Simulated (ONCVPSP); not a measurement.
# An ONCV potential for manganese, from input to tests

Do these settings give a usable potential? It is generated, then checked for transferability, scattering, ghosts and hardness.

The numbers are computed with ONCVPSP 4.0.1 (BLYP, scalar-relativistic, spin-unpolarised reference atom).

### Step 1. Settings

Typed settings, in words:

| Quantity | Value |
| --- | --- |
| element | manganese (Mn, Z = 25) |
| type | optimised norm-conserving Vanderbilt (ONCV) |
| frozen core | [Ne] |
| valence charge | 15 |
| reference configuration | 3s2 3p6 3d5 4s1.75 4p0.25 |
| partial waves | 3s+4s: rc 1.40 bohr, ncon 4, nbas 7, qcut 10 1/bohr, 2 projectors; 3p+4p: rc 1.40 bohr, ncon 5, nbas 9, qcut 10.1 1/bohr, 2 projectors; 3d: rc 0.95 bohr, ncon 5, nbas 9, qcut 9.8 1/bohr, 3 projectors, debl 0.5 Ha; f scattering state at 0.16 Ha: rc 1.25 bohr, ncon 4, nbas 9, qcut 9 1/bohr, 2 projectors, debl 0.9 Ha |
| local potential | polynomial inside 0.60 bohr (lpopt 2, dvloc0 0 Ha) |
| core correction | Teter function fitted to the true core (icmod 2), fcfact 0.65 |

An earlier all-electron run gives the scale for the radii.

All-electron outer shells of the reference configuration (BLYP, scalar-relativistic, ld1.x):

```csv
shell,level (eV),outermost node (bohr),outermost maximum (bohr)
2s,-744.39,0.08,0.23
2p,-630.85,–,0.19
3s,-86.03,0.34,0.74
3p,-54.82,0.31,0.75
3d,-7.09,–,0.75
4s,-5.30,1.05,2.47
4p,-1.50,1.16,3.38
```

### Step 2. Generation

Contents of Mn.dat:

```
# ATOM AND REFERENCE CONFIGURATION
# atsym  z   nc   nv     iexc    psfile
  Mn 25.00    3    5  -106131      upf
#
#   n    l    f
    1    0    2.00
    2    0    2.00
    2    1    6.00
    3    0    2.00
    3    1    6.00
    3    2    5.00
    4    0    1.75
    4    1    0.25
#
# PSEUDOPOTENTIAL AND OPTIMIZATION
# lmax
    3
#
#   l,   rc,      ep,       ncon, nbas, qcut
    0    1.40    0.00    4    7   10.00
    1    1.40    0.00    5    9   10.10
    2    0.95    0.00    5    9    9.80
    3    1.25    0.16    4    9    9.00
#
# LOCAL POTENTIAL
# lloc, lpopt,  rc(5),   dvloc0
    4    2    0.60    0.00
#
# VANDERBILT-KLEINMAN-BYLANDER PROJECTORs
# l, nproj, debl
    0    2    2.30
    1    2    2.40
    2    3    0.50
    3    2    0.90
#
# MODEL CORE CHARGE
# icmod, fcfact, rcfact
    2    0.65    1.10
#
# LOG DERIVATIVE ANALYSIS
# epsh1, epsh2, depsh
   -5.00    5.00    0.04
#
# OUTPUT GRID
# rlmax, drl
    6.00    0.01
#
# TEST CONFIGURATIONS
# ncnf
    4
# nvcnf
#   n    l    f
    5
    3    0    2.00
    3    1    6.00
    3    2    5.00
    4    0    2.00
    4    1    0.00
#
    5
    3    0    2.00
    3    1    6.00
    3    2    5.00
    4    0    1.00
    4    1    0.00
#
    5
    3    0    2.00
    3    1    6.00
    3    2    5.00
    4    0    0.00
    4    1    0.00
#
    5
    3    0    2.00
    3    1    6.00
    3    2    6.00
    4    0    1.00
    4    1    0.00
#
```

The run is started by

```
$ oncvpsp.x < Mn.dat > Mn.out
```

The output, Mn.out (without the consistency checks and plot data):

```text
ONCVPSP  (Optimized Norm-Conservinng Vanderbilt PSeudopotential)
scalar-relativistic version 4.0.1

#   n    l    f        energy (Ha)
    1    0    2.00    -2.3637854E+02
    2    0    2.00    -2.7355795E+01
    2    1    6.00    -2.3183195E+01
    3    0    2.00    -3.1614080E+00
    3    1    6.00    -2.0146852E+00
    3    2    5.00    -2.6047558E-01
    4    0    1.75    -1.9494202E-01
    4    1    0.25    -5.5277747E-02

Reference configufation results
  iterations    39
  all-electron total energy (Ha)   -1.15857178D+03

Begin loop to  construct optimized pseudo wave functions
and semi-local pseudopoentials for all angular momenta

Calculating optimized projector #   1

 for l=   0

    Fraction of norm inside rc  0.939908
    Optimizing pswf for qcut=   9.99 a_B^-1,  ecut=  49.90 Ha
    Residual kinetic energy error=  1.85D-07 Ha

    Energy error per electron        Cutoff
         Ha          eV             Ha
         0.01000     0.27211       21.82
         0.00100     0.02721       30.14
         0.00010     0.00272       36.72
         0.00001     0.00027       41.71

Calculating optimized projector #   2

 for l=   0

    Fraction of norm inside rc  0.041704
    Optimizing pswf for qcut=   9.99 a_B^-1,  ecut=  49.90 Ha
    Residual kinetic energy error=  1.30D-07 Ha

    Energy error per electron        Cutoff
         Ha          eV             Ha
         0.01000     0.27211        7.55
         0.00100     0.02721       25.67
         0.00010     0.00272       34.21
         0.00001     0.00027       40.84

Calculating optimized projector #   1

 for l=   1

    Fraction of norm inside rc  0.901415
    Optimizing pswf for qcut=  10.11 a_B^-1,  ecut=  51.10 Ha
    Residual kinetic energy error=  1.50D-07 Ha

    Energy error per electron        Cutoff
         Ha          eV             Ha
         0.01000     0.27211       23.44
         0.00100     0.02721       30.17
         0.00010     0.00272       36.24
         0.00001     0.00027       41.07

Calculating optimized projector #   2

 for l=   1

    Fraction of norm inside rc  0.016234
    Optimizing pswf for qcut=  10.11 a_B^-1,  ecut=  51.10 Ha
    Residual kinetic energy error=  2.37D-08 Ha

    Energy error per electron        Cutoff
         Ha          eV             Ha
         0.01000     0.27211       13.25
         0.00100     0.02721       21.25
         0.00010     0.00272       28.08
         0.00001     0.00027       34.15

   Wellstate for l =  2  n =  4
     eigenvalue =   0.2395
     asymptotic potential =   0.7395
     half-point radius =  7.5887

   Wellstate for l =  2  n =  5
     eigenvalue =   0.7395
     asymptotic potential =   1.2395
     half-point radius =  6.6611

Calculating optimized projector #   1

 for l=   2

    Fraction of norm inside rc  0.436198
    Optimizing pswf for qcut=   9.78 a_B^-1,  ecut=  47.84 Ha
    Residual kinetic energy error=  5.76D-02 Ha

    Energy error per electron        Cutoff
         Ha          eV             Ha
         0.01000     0.27211      152.91
         0.00100     0.02721      303.23
         0.00010     0.00272      341.11
         0.00001     0.00027      376.58

Calculating optimized projector #   2

 for l=   2

    Fraction of norm inside rc  0.039402
    Optimizing pswf for qcut=   9.78 a_B^-1,  ecut=  47.84 Ha
    Residual kinetic energy error=  5.49D-03 Ha

    Energy error per electron        Cutoff
         Ha          eV             Ha
         0.01000     0.27211       43.32
         0.00100     0.02721       83.17
         0.00010     0.00272      372.45
         0.00001     0.00027      425.99

Calculating optimized projector #   3

 for l=   2

    Fraction of norm inside rc  0.043841
    Optimizing pswf for qcut=   9.78 a_B^-1,  ecut=  47.84 Ha
    Residual kinetic energy error=  9.21D-03 Ha

    Energy error per electron        Cutoff
         Ha          eV             Ha
         0.01000     0.27211       47.01
         0.00100     0.02721      343.63
         0.00010     0.00272      408.50
         0.00001     0.00027      444.55

   Wellstate for l =  3  n =  4
     eigenvalue =   0.1600
     asymptotic potential =   0.6600
     half-point radius = 16.4062

   Wellstate for l =  3  n =  5
     eigenvalue =   1.0600
     asymptotic potential =   1.5600
     half-point radius =  6.1220

Calculating optimized projector #   1

 for l=   3

    Fraction of norm inside rc  0.000014
    Optimizing pswf for qcut=   8.99 a_B^-1,  ecut=  40.45 Ha
    Residual kinetic energy error=  4.72D-09 Ha

    Energy error per electron        Cutoff
         Ha          eV             Ha
         0.01000     0.27211        0.35
         0.00100     0.02721        0.79
         0.00010     0.00272        2.06
         0.00001     0.00027        6.71

Calculating optimized projector #   2

 for l=   3

    Fraction of norm inside rc  0.005353
    Optimizing pswf for qcut=   8.99 a_B^-1,  ecut=  40.45 Ha
    Residual kinetic energy error=  2.85D-06 Ha

    Energy error per electron        Cutoff
         Ha          eV             Ha
         0.01000     0.27211        5.14
         0.00100     0.02721       14.22
         0.00010     0.00272       26.03
         0.00001     0.00027       35.90

Construct Vanderbilt / Kleinmman-Bylander projectors

B matrix Hermiticity error, ll=   0
   1   2    2.5750E-04

  Orthonormal projector coefficients  1.6656E+01  2.8282E+00

B matrix Hermiticity error, ll=   1
   1   2    1.0059E-04

  Orthonormal projector coefficients  8.1042E+00  1.3065E+00

B matrix Hermiticity error, ll=   2
   1   2    2.9549E-05
   1   3   -6.5590E-05
   2   3    1.0413E-05

  Orthonormal projector coefficients -2.8399E+02 -1.6453E+01 -7.3356E+00

B matrix Hermiticity error, ll=   3
   1   2    4.0510E-08

  Orthonormal projector coefficients -1.6746E+01 -7.2715E+00

Model core correction analysis
  based on d2Exc/dn_idn_j

d2excae - all-electron derivatives

   -4.185861D-02   -3.859289D-02   -2.717912D-02   -2.411318D-03
   -9.253372D-04
   -3.859308D-02   -3.668238D-02   -2.671305D-02   -2.899787D-03
   -1.069937D-03
   -2.717954D-02   -2.671331D-02   -2.393241D-02   -7.488869D-03
   -3.362658D-03
   -2.411224D-03   -2.899550D-03   -7.487578D-03   -2.612849D-02
   -2.035179D-02
   -9.253439D-04   -1.069907D-03   -3.361507D-03   -2.033502D-02
   -2.572152D-02

d2excps - pseudofunction derivatives with no core correction

   -4.557834D-02   -4.007483D-02   -2.975835D-02   -2.797553D-03
   -1.022511D-03
   -4.007538D-02   -3.821575D-02   -2.967286D-02   -3.017804D-03
   -1.127958D-03
   -2.975897D-02   -2.967312D-02   -2.618021D-02   -7.626760D-03
   -3.447919D-03
   -2.797443D-03   -3.017574D-03   -7.625476D-03   -2.615900D-02
   -2.035793D-02
   -1.022538D-03   -1.127932D-03   -3.446772D-03   -2.034117D-02
   -2.572382D-02

rms 2nd derivative error    1.508190E-03

amplitude prefactor, scale prefactor
   13.4162    1.1499

d2excps - pseudofunction derivatives with core correction

   -3.835672D-02   -3.713749D-02   -2.860162D-02   -2.256060D-03
   -9.084507D-04
   -3.713751D-02   -3.666165D-02   -2.892051D-02   -2.792633D-03
   -1.067082D-03
   -2.860188D-02   -2.892075D-02   -2.570189D-02   -7.534886D-03
   -3.417941D-03
   -2.255952D-03   -2.792392D-03   -7.533599D-03   -2.611840D-02
   -2.034921D-02
   -9.084523D-04   -1.067052D-03   -3.416792D-03   -2.033244D-02
   -2.572145D-02

rms 2nd derivative error    1.157689E-03

Pseudoatom total energy -104.323320

Diagnostic tests using Vanderbilt-Kleinman-Bylander pseudopotentials
  1 or more projectors used as specified by nproj input data

   l    rcore       rmatch      e in        delta e   norm test  slope test

   0   1.4004385   1.4429588  -3.1614080   0.0000028   1.0001629   1.0001532
   0   1.4004385   1.4429588  -0.1949420   0.0000043   1.0000401   1.0000331

   1   1.4004385   1.4429588  -2.0146852   0.0000004   1.0001349   1.0001444
   1   1.4004385   1.4429588  -0.0552777   0.0000026   1.0000642   1.0000534

   2   0.9549778   0.9839730  -0.2604756   0.0000195   1.0001062   1.0000918
   2   0.9549778   0.9839730   0.2395244   0.0000117   1.0002342   1.0002342
   2   0.9549778   0.9839730   0.7395244   0.0000071   1.0002623   1.0002623

   3   1.2574780   1.2956577   0.1600000   0.0000533   1.0000655   1.0000655
   3   1.2574780   1.2956577   1.0600000   0.0000731   1.0000892   1.0000892

 Testing for bound ghosts
   n   l    E NL Schr. Eq   E Basis Diag.   E Cutoff

   1   0       -3.161405       -3.161339     96.87
   2   0       -0.194938       -0.072303     96.87

   2   1       -2.014685       -2.014663    202.04
   3   1       -0.055275        0.186585    202.04

       2                      -23.330201    606.82  WARNING - GHOST(-)
   3   2       -0.260456       -0.212453    606.82

 Testing for highly-localized positive-energy ghosts
       l    <radius>/rc     E Basis Diag.   E Cutoff

       2        0.885707      195.013687    606.82  WARNING - GHOST(+)

Test configuration 0

   n   l     f        eae           eps        diff
   1   0  2.0000 -236.37853869
   2   0  2.0000  -27.35579476
   2   1  6.0000  -23.18319537
   3   0  2.0000   -3.16140803   -3.16140518    2.85D-06
   3   1  6.0000   -2.01468517   -2.01468474    4.35D-07
   3   2  5.0000   -0.26047558   -0.26045607    1.95D-05
   4   0  1.7500   -0.19494202   -0.19493768    4.34D-06
   4   1  0.2500   -0.05527775   -0.05527512    2.63D-06

    Total energies and differences
      AE_ref= -1.15857178D+03  AE_tst= -1.15857178D+03  dif=  0.00D+00
      PS_ref= -1.04323320D+02  PS_tst= -1.04323320D+02  dif=  1.99D-13
      PSP excitation error= -1.99D-13

Test configuration 1

   n   l     f        eae           eps        diff
   1   0  2.0000 -236.36225859
   2   0  2.0000  -27.34031294
   2   1  6.0000  -23.16766506
   3   0  2.0000   -3.14528779   -3.14527234    1.55D-05
   3   1  6.0000   -1.99853223   -1.99853115    1.08D-06
   3   2  5.0000   -0.24486702   -0.24483605    3.10D-05
   4   0  2.0000   -0.18458616   -0.18458373    2.44D-06

    Total energies and differences
      AE_ref= -1.15857178D+03  AE_tst= -1.15860634D+03  dif= -3.46D-02
      PS_ref= -1.04323320D+02  PS_tst= -1.04357883D+02  dif= -3.46D-02
      PSP excitation error=  2.84D-06

Test configuration 2

   n   l     f        eae           eps        diff
   1   0  2.0000 -236.66972427
   2   0  2.0000  -27.64115874
   2   1  6.0000  -23.46907598
   3   0  2.0000   -3.44982783   -3.44977412    5.37D-05
   3   1  6.0000   -2.30339189   -2.30332161    7.03D-05
   3   2  5.0000   -0.54601132   -0.54606289   -5.16D-05
   4   0  1.0000   -0.43908249   -0.43905790    2.46D-05

    Total energies and differences
      AE_ref= -1.15857178D+03  AE_tst= -1.15829761D+03  dif=  2.74D-01
      PS_ref= -1.04323320D+02  PS_tst= -1.04049140D+02  dif=  2.74D-01
      PSP excitation error= -1.42D-05

Test configuration 3

psatom: WARNING lschvkbb convergence error n,l,iter=   3   1   4
ea(ii),et,emin,emax -5.958844E-02 -6.554728E-02 -6.554728E-02 -6.554728E-02
run_config: WARNING for fully non-local PS atom, stg. 1
 WARNING no output for configuration 4

Test configuration 4

   n   l     f        eae           eps        diff
   1   0  2.0000 -236.21087075
   2   0  2.0000  -27.16759798
   2   1  6.0000  -22.99701204
   3   0  2.0000   -2.99102264   -2.99038674    6.36D-04
   3   1  6.0000   -1.84926165   -1.84873099    5.31D-04
   3   2  6.0000   -0.12184316   -0.12187386   -3.07D-05
   4   0  1.0000   -0.15132013   -0.15123743    8.27D-05

    Total energies and differences
      AE_ref= -1.15857178D+03  AE_tst= -1.15861821D+03  dif= -4.64D-02
      PS_ref= -1.04323320D+02  PS_tst= -1.04369771D+02  dif= -4.65D-02
      PSP excitation error=  1.89D-05
```

Run time: 5.9 s. Hardware: 1 thread, shared host.

All-electron and pseudo partial waves u(r) = r·R(r), from the program's wave files:

```tsv
r (bohr)	3s AE	3s PS	3p AE	3p PS
0.070	0.0973	0.1330	-0.3627	0.0278
0.140	-0.5081	0.2677	-0.5884	0.1079
0.210	-0.6258	0.4047	-0.4724	0.2309
0.280	-0.3653	0.5429	-0.1656	0.3834
0.350	0.0421	0.6786	0.1907	0.5490
0.420	0.4457	0.8066	0.5151	0.7115
0.490	0.7737	0.9203	0.7726	0.8566
0.560	1.0051	1.0131	0.9554	0.9736
0.630	1.1434	1.0795	1.0685	1.0560
0.700	1.2037	1.1161	1.1230	1.1020
0.770	1.2049	1.1223	1.1322	1.1138
0.840	1.1641	1.0996	1.1080	1.0958
0.910	1.0963	1.0525	1.0611	1.0546
0.980	1.0127	0.9866	0.9997	0.9970
1.050	0.9216	0.9082	0.9299	0.9291
1.120	0.8289	0.8231	0.8563	0.8562
1.190	0.7386	0.7367	0.7823	0.7823
1.260	0.6532	0.6527	0.7101	0.7101
1.330	0.5740	0.5739	0.6412	0.6411
1.400	0.5018	0.5017	0.5764	0.5763
1.470	0.4368	0.4367	0.5162	0.5161
1.540	0.3788	0.3787	0.4609	0.4608
1.610	0.3274	0.3273	0.4104	0.4103
1.680	0.2822	0.2822	0.3646	0.3646
1.750	0.2427	0.2426	0.3233	0.3232
1.820	0.2083	0.2082	0.2862	0.2861
```

Densities times 4π (e/bohr³); a dash where the program caps the true core:

```tsv
r (bohr)	pseudo valence	true core	model core
0.070	8.633	–	468.6
0.210	16.74	–	281.8
0.350	30.13	121.2	96.36
0.490	38.19	16.36	16.01
0.630	34.34	2.02	0.7658
0.770	23.79	0.242	0.002869
0.910	15.3	0.02895	0.003659
1.050	9.226	0.003471	0.0003264
1.190	5.405	0.0004191	9.092e-05
1.330	3.189	5.138e-05	4.721e-05
1.470	1.94	6.364e-06	2.484e-06
1.610	1.234	7.69e-07	0
1.750	0.8266	1e-07	0
```

### Step 3. The configuration tests of the same run

1 test gave no usable energy difference (3s2 3p6 3d5 4s0 4p0).

Excitation and ionisation energies from 3s2 3p6 3d5 4s1.75 4p0.25, with the error of the potential.

```csv
valence configuration,charge,ΔE all-electron (eV),error AE − PS (meV)
3s2 3p6 3d5 4s2 4p0,0,-0.940,+0.1
3s2 3p6 3d5 4s1 4p0,+1,7.460,-0.4
3s2 3p6 3d6 4s1 4p0,0,-1.263,+0.5
```

### Step 4. Does it scatter like the atom?

Taken from the files of the generation run. The phase is arctan(r·R′/R) of the radial function R, unwrapped, with energies in Ha. A pole is an energy at which the radial function vanishes at the test radius. The pseudo phase is shifted by a multiple of π to meet the all-electron one at the reference energy. Levels narrower than the energy grid can be missing from the poles. The last column is the largest difference on the grid between −0.5 and +0.5 Ha.

| channel | radius (bohr) | reference (Ha) | poles AE | poles PS | window around the reference with phases within 0.05 rad (Ha) | largest difference near zero (rad) |
| --- | --- | --- | --- | --- | --- | --- |
| s | 1.42 | -0.19 | -2.59 | -2.59 | the whole range | 0.000 |
| p | 1.42 | -0.06 | -1.31 | -1.31 | the whole range | 0.000 |
| d | 0.97 | -0.26 | 3.24 | 3.24 | the whole range | 0.000 |
| f | 1.27 | 0.16 | none | none | the whole range | 0.000 |

Phases (rad) along the scan:

```tsv
E (Ha)	p AE	p PS	f AE	f PS
-4.96	1.187	1.187	1.309	1.309
-4.48	1.130	1.130	1.297	1.297
-4.00	1.040	1.040	1.285	1.285
-3.52	0.870	0.870	1.270	1.270
-3.04	0.454	0.454	1.254	1.254
-2.56	-0.530	-0.530	1.235	1.235
-2.08	-1.219	-1.219	1.212	1.212
-1.60	-1.481	-1.481	1.186	1.186
-1.12	-1.616	-1.616	1.154	1.154
-0.64	-1.709	-1.709	1.114	1.114
-0.16	-1.789	-1.789	1.064	1.064
0.32	-1.872	-1.872	0.999	0.999
0.80	-1.972	-1.972	0.911	0.911
1.28	-2.112	-2.112	0.788	0.788
1.76	-2.330	-2.331	0.609	0.609
2.24	-2.703	-2.703	0.349	0.349
2.72	-3.255	-3.256	-0.002	-0.003
3.20	-3.766	-3.767	-0.390	-0.390
3.68	-4.081	-4.083	-0.717	-0.718
4.16	-4.265	-4.266	-0.951	-0.952
4.64	-4.379	-4.380	-1.112	-1.113
```

### Step 5. Convergence and ghost test

Read off the output, the cutoffs (Ha) at which the residual kinetic energy of the hardest occupied pseudo-wave falls to 1 and 0.1 mHa per electron: 303 Ha and 341 Ha.

The program's own ghost test: GHOST(-) flagged for d at -634.8 eV; GHOST(+) flagged for d at 5306.6 eV.

Cutoff (Ha) at which the first wave of each channel reaches a given error (Ha per electron):

```tsv
error	s	p	d	f
1.0e-02	21.8	23.4	152.9	0.3
3.2e-03	26.4	27.0	271.3	0.5
1.0e-03	30.1	30.2	303.2	0.8
3.2e-04	33.6	33.3	325.8	1.2
1.0e-04	36.7	36.2	341.1	2.1
3.2e-05	39.3	38.6	356.4	3.7
1.0e-05	41.7	41.1	376.6	6.7
```

### Step 6. Results

| quantity | value |
| --- | --- |
| cutoffs for 1 and 0.1 mHa per electron, occupied waves | 303 Ha and 341 Ha |
| bound ghosts | d at -634.85 eV |
| GHOST(+) flags | d at 5307 eV |
| largest test error (AE − PS) | +0.5 meV, for 3s2 3p6 3d6 4s1 4p0 (1 test unsolved) |
| largest phase difference near zero energy, channels read | 0.000 rad |
| rms error of d²Exc/dn², without and with the model core | 1.51 and 1.16 mHa |

**Reading.** A bound ghost (d) makes it unfit for use: electrons can fall into a state that the atom doesn't have. The worst unpolarised test, 3s2 3p6 3d6 4s1 4p0, is off by 0.5 meV on 1.3 eV; by total energies transferability rates as very good where solved. Atomic tests can pass in spite of a ghost, since they solve only for the levels asked. Of the tests 1 gave no usable energy difference, which is a warning in itself. It counts as very hard, with 303 Ha needed at the looser tolerance. At the looser tolerance the 3d wave is the slowest; 3p needs 30 Ha. Near zero energy the phases of the channels with partial waves agree within 0.001 rad. The program also flags highly localised states, GHOST(+) (d).
